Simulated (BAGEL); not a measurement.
# CuNH4 (Cu(NH3)H) at 5 levels

Aim: a comparison of 5 runs (HF/3-21G, HF/def2-SVP, B3LYP/6-31G*, PBE0/def2-SVP) of CuNH4 (Cu(NH3)H). 

Program for the calculation: BAGEL 1.2.2.

3 further runs of the same task are left out: 2 that didn't finish, 1 set aside as unsound or not needed.

### Step 1. Starting point

The species is CuNH4 (6 atoms), meant as a singlet with charge 0. As SMILES, `[H][Cu]<-[NH3]`. The shape comes from GFN2-xTB, which is rough for such elements, and wasn't checked as a minimum.

Bond lengths: Cu1–N2 1.969 Å, N2–H3 1.018 Å, N2–H4 1.018 Å, N2–H5 1.018 Å, Cu1–H6 1.446 Å. Angles: Cu1–N2–H3 109.7°, Cu1–N2–H4 108.8°, Cu1–N2–H5 109.5°, N2–Cu1–H6 179.3°, H3–N2–H4 109.6°, H3–N2–H5 109.6°, H4–N2–H5 109.7°.

### Step 2. A single-point energy at HF/3-21G (run 1)

hf.json

```json
{ "bagel": [

{
  "title": "molecule",
  "basis": "3-21g.json",
  "df_basis": "qzvpp-jkfit",
  "angstrom": true,
  "geometry": [
    { "atom": "Cu", "xyz": [   -0.012740,    0.006930,   -1.240190 ] },
    { "atom": "N", "xyz": [    0.000760,   -0.001200,    0.729060 ] },
    { "atom": "H", "xyz": [   -0.413680,    0.860500,    1.078460 ] },
    { "atom": "H", "xyz": [    0.964450,   -0.071390,    1.049950 ] },
    { "atom": "H", "xyz": [   -0.532190,   -0.799250,    1.068800 ] },
    { "atom": "H", "xyz": [   -0.006600,    0.004410,   -2.686070 ] }
  ]
},
{ "title": "hf", "df": false },
{ "title": "print", "file": "orbitals.molden", "orbitals": true }

]}
```

The basis set 3-21G is read from a file made from the Basis Set Exchange's data (not shown).

Launch:

```bash
$ BAGEL_NUM_THREADS=1 BAGEL hf.json > hf.out
```

What it wrote:

```text
* using 1 threads per process

  ===============================================================
  ===============================================================

  *** Geometry ***

  { "atom" : "Cu", "xyz" : [     -0.024075,      0.013096,     -2.343619 ] },
  { "atom" : "N", "xyz" : [      0.001436,     -0.002268,      1.377724 ] },
  { "atom" : "H", "xyz" : [     -0.781742,      1.626109,      2.037994 ] },
  { "atom" : "H", "xyz" : [      1.822546,     -0.134908,      1.984118 ] },
  { "atom" : "H", "xyz" : [     -1.005693,     -1.510364,      2.019739 ] },
  { "atom" : "H", "xyz" : [     -0.012472,      0.008334,     -5.075937 ] },

  Number of auxiliary basis functions:      413

  Since a DF basis is specified, we compute 2- and 3-index integrals:
    o Being stored without compression. Storage requirement is 0.006 GB

  Number of basis functions:       44
  Number of electrons      :       40

    * METHOD: MOLECULE                             0.11

  *** RHF ***

  === Nuclear Repulsion ===
    96.9552798285

      * DIIS with orbital gradients will be used.

  === RHF iteration (3-21g.json) ===
      0      -1685.26927547          0.04788194           0.05
      1      -1686.82770246          0.05541764           0.05
      2      -1687.15239252          0.00785558           0.05
      3      -1687.17342414          0.00417418           0.05
      4      -1687.17658347          0.00185573           0.05
      5      -1687.17751952          0.00075437           0.05
      6      -1687.17775848          0.00017522           0.05
      7      -1687.17777441          0.00003512           0.05
      8      -1687.17777517          0.00000600           0.05
      9      -1687.17777521          0.00000217           0.05
     10      -1687.17777521          0.00000132           0.05
     11      -1687.17777522          0.00000097           0.05
     12      -1687.17777522          0.00000051           0.05
     13      -1687.17777522          0.00000014           0.05
     14      -1687.17777522          0.00000006           0.05
     15      -1687.17777522          0.00000003           0.05
     16      -1687.17777522          0.00000001           0.05
     17      -1687.17777522          0.00000001           0.05
    * SCF iteration converged.

    * Permanent dipole moment:
           (   -0.012080,     0.007195,    -2.919271) a.u.

    * METHOD: HF                                   1.06

    * METHOD: PRINT                                0.01

  ===============================================================
```

Run time: 1.3 s. Hardware: 1 thread of Arm Neoverse V1, shared host; peak memory 0.081 GiB.

### Step 3. A single-point energy at HF/def2-SVP (run 2)

hf.json

```json
{ "bagel" : [

{
  "title" : "molecule",
  "basis" : "svp",
  "df_basis" : "qzvpp-jkfit",
  "angstrom" : true,
  "geometry" : [
    { "atom" : "Cu", "xyz" : [      -0.012740,       0.006930,      -1.240190 ] },
    { "atom" : "N", "xyz" : [       0.000760,      -0.001200,       0.729060 ] },
    { "atom" : "H", "xyz" : [      -0.413680,       0.860500,       1.078460 ] },
    { "atom" : "H", "xyz" : [       0.964450,      -0.071390,       1.049950 ] },
    { "atom" : "H", "xyz" : [      -0.532190,      -0.799250,       1.068800 ] },
    { "atom" : "H", "xyz" : [      -0.006600,       0.004410,      -2.686070 ] }
  ]
},

{
  "title" : "hf",
  "df" : false
},

{
  "title" : "print",
  "file" : "orbitals.molden",
  "orbitals" : true
}

]}
```

Launch:

```bash
$ BAGEL_NUM_THREADS=1 BAGEL hf.json > hf.out
```

What it wrote:

```text
* using 1 threads per process

  ===============================================================
  ===============================================================

  *** Geometry ***

  { "atom" : "Cu", "xyz" : [     -0.024075,      0.013096,     -2.343619 ] },
  { "atom" : "N", "xyz" : [      0.001436,     -0.002268,      1.377724 ] },
  { "atom" : "H", "xyz" : [     -0.781742,      1.626109,      2.037994 ] },
  { "atom" : "H", "xyz" : [      1.822546,     -0.134908,      1.984118 ] },
  { "atom" : "H", "xyz" : [     -1.005693,     -1.510364,      2.019739 ] },
  { "atom" : "H", "xyz" : [     -0.012472,      0.008334,     -5.075937 ] },

  Number of auxiliary basis functions:      413

  Since a DF basis is specified, we compute 2- and 3-index integrals:
    o Being stored without compression. Storage requirement is 0.014 GB

  Number of basis functions:       65
  Number of electrons      :       40

    * METHOD: MOLECULE                             0.15

  *** RHF ***

  === Nuclear Repulsion ===
    96.9552798285

      * DIIS with orbital gradients will be used.

  === RHF iteration (svp) ===
      0      -1691.53142213          0.03811869           0.28
      1      -1694.31395924          0.06354452           0.29
      2      -1695.38067805          0.00869213           0.28
      3      -1695.41771758          0.00312944           0.28
      4      -1695.42350327          0.00080038           0.28
      5      -1695.42396835          0.00039647           0.27
      6      -1695.42405662          0.00008412           0.27
      7      -1695.42406455          0.00002866           0.27
      8      -1695.42406597          0.00001418           0.26
      9      -1695.42406621          0.00000525           0.26
     10      -1695.42406625          0.00000198           0.26
     11      -1695.42406626          0.00000054           0.25
     12      -1695.42406626          0.00000024           0.25
     13      -1695.42406626          0.00000009           0.24
     14      -1695.42406626          0.00000003           0.23
     15      -1695.42406626          0.00000002           0.23
     16      -1695.42406626          0.00000001           0.22
    * SCF iteration converged.

    * Permanent dipole moment:
           (   -0.008655,     0.004823,    -2.854676) a.u.

    * METHOD: HF                                   4.69

    * METHOD: PRINT                                0.01

  ===============================================================
```

Run time: 5.1 s. Hardware: 1 thread of Arm Neoverse V1, shared host; peak memory 0.081 GiB.

Runs 3 to 4 aren't shown in full; the table further down has their settings and results.

### Step 4. Energy and gradient at PBE0/def2-SVP (density fitting with qzvpp-jkfit) (run 5)

input.json

```json
{ "bagel" : [

{
  "title" : "molecule",
  "basis" : "svp",
  "df_basis" : "qzvpp-jkfit",
  "geometry" : [
    { "atom" : "Cu", "xyz" : [ -0.02407511,  0.01309580, -2.34361944 ] },
    { "atom" : "N", "xyz" : [  0.00143619, -0.00226767,  1.37772373 ] },
    { "atom" : "H", "xyz" : [ -0.78174190,  1.62610933,  2.03799404 ] },
    { "atom" : "H", "xyz" : [  1.82254636, -0.13490755,  1.98411794 ] },
    { "atom" : "H", "xyz" : [ -1.00569335, -1.51036361,  2.01973928 ] },
    { "atom" : "H", "xyz" : [ -0.01247219,  0.00833369, -5.07593665 ] }
  ]
},
{
  "title" : "force",
  "method" : [
    { "title" : "ks", "xc_func" : "pbe0" }
  ]
}

]}
```

Launch:

```bash
$ BAGEL_NUM_THREADS=1 BAGEL input.json > input.out
```

What it wrote:

```text
* using 1 threads per process

  ===============================================================
  ===============================================================

  *** Geometry ***

  { "atom" : "Cu", "xyz" : [     -0.024075,      0.013096,     -2.343619 ] },
  { "atom" : "N", "xyz" : [      0.001436,     -0.002268,      1.377724 ] },
  { "atom" : "H", "xyz" : [     -0.781742,      1.626109,      2.037994 ] },
  { "atom" : "H", "xyz" : [      1.822546,     -0.134908,      1.984118 ] },
  { "atom" : "H", "xyz" : [     -1.005693,     -1.510364,      2.019739 ] },
  { "atom" : "H", "xyz" : [     -0.012472,      0.008334,     -5.075937 ] },

  Number of auxiliary basis functions:      413

  Since a DF basis is specified, we compute 2- and 3-index integrals:
    o Being stored without compression. Storage requirement is 0.014 GB

  Number of basis functions:       65
  Number of electrons      :       40

    * METHOD: MOLECULE                             0.15

  The gradients will be computed analytically.

  *** Kohn-Sham DFT ***

    * Removing 9271 points whose weight is below 1.00e-10
    * Grid points: 80165

  === Nuclear Repulsion ===
    96.9552798894

       - DIIS with orbital gradients will be used.

  === KS iteration (pbe0 / svp) ===
      0      -1579.63965010          0.06961807           0.20
      1      -1475.98085363          0.20605507           0.19
      2      -1511.00947748          0.14614185           0.19
[... 15 lines of this table left out ...]
     18      -1697.08609572          0.00000000           0.19
    * SCF iteration converged.

    * Permanent dipole moment:
           (   -0.010742,     0.005992,    -2.594793) a.u.

  * Nuclear energy gradient

    o Atom   0
        x         -0.0002149581
        y          0.0001778600
        z         -0.0100926967
    o Atom   1
        x          0.0001069460
        y         -0.0001944223
        z          0.0080354086
    o Atom   2
        x         -0.0001048148
        y          0.0001589968
        z         -0.0037067861
    o Atom   3
        x          0.0002227126
        y          0.0000596060
        z         -0.0039154298
    o Atom   4
        x         -0.0001815600
        y         -0.0000901921
        z         -0.0037634889
    o Atom   5
        x          0.0001752687
        y         -0.0001127722
        z          0.0134386333
  * Gradient computed with                              2.42

    * METHOD: FORCE                                6.37

  ===============================================================
```

It took 6.9 s on 1 thread of Arm Neoverse V1, shared host; peak memory 0.67 GiB.

### Step 5. Overview of the runs

| run | level | integral approximation | task | energy (Eh) | dipole moment (D) | wall time |
| --- | --- | --- | --- | --- | --- | --- |
| 1 | HF/3-21G | none | energy | -1687.177775 | 7.42 | 1.3 s |
| 2 | HF/def2-SVP | none | energy | -1695.424066 | 7.26 | 5.1 s |
| 3 | B3LYP/6-31G* (density fitting with qzvpp-jkfit, spherical functions) | qzvpp-jkfit | gradient | -1697.396416 | 6.25 | 7.8 s |
| 4 | B3LYP/6-31G* (density fitting with qzvpp-jkfit, Cartesian functions) | qzvpp-jkfit | gradient | -1697.403142 | 6.29 | 7.8 s |
| 5 | PBE0/def2-SVP (density fitting with qzvpp-jkfit) | qzvpp-jkfit | gradient | -1697.086096 | 6.60 | 6.9 s |

### Step 6. What came out

```
                       quantity           value
            run 5: total energy  -1697.08610 Eh
           run 5: dipole moment          6.60 D
run 5: largest force on an atom      0.691 eV/Å
```

**Reading.** The dipole moment (its size) runs from 6.25 D (B3LYP/6-31G*) to 7.42 D (HF/3-21G). The two ends differ in method and basis. Totals of different functionals can't be ranked against each other. All runs together took 29 s, the longest 7.8 s.
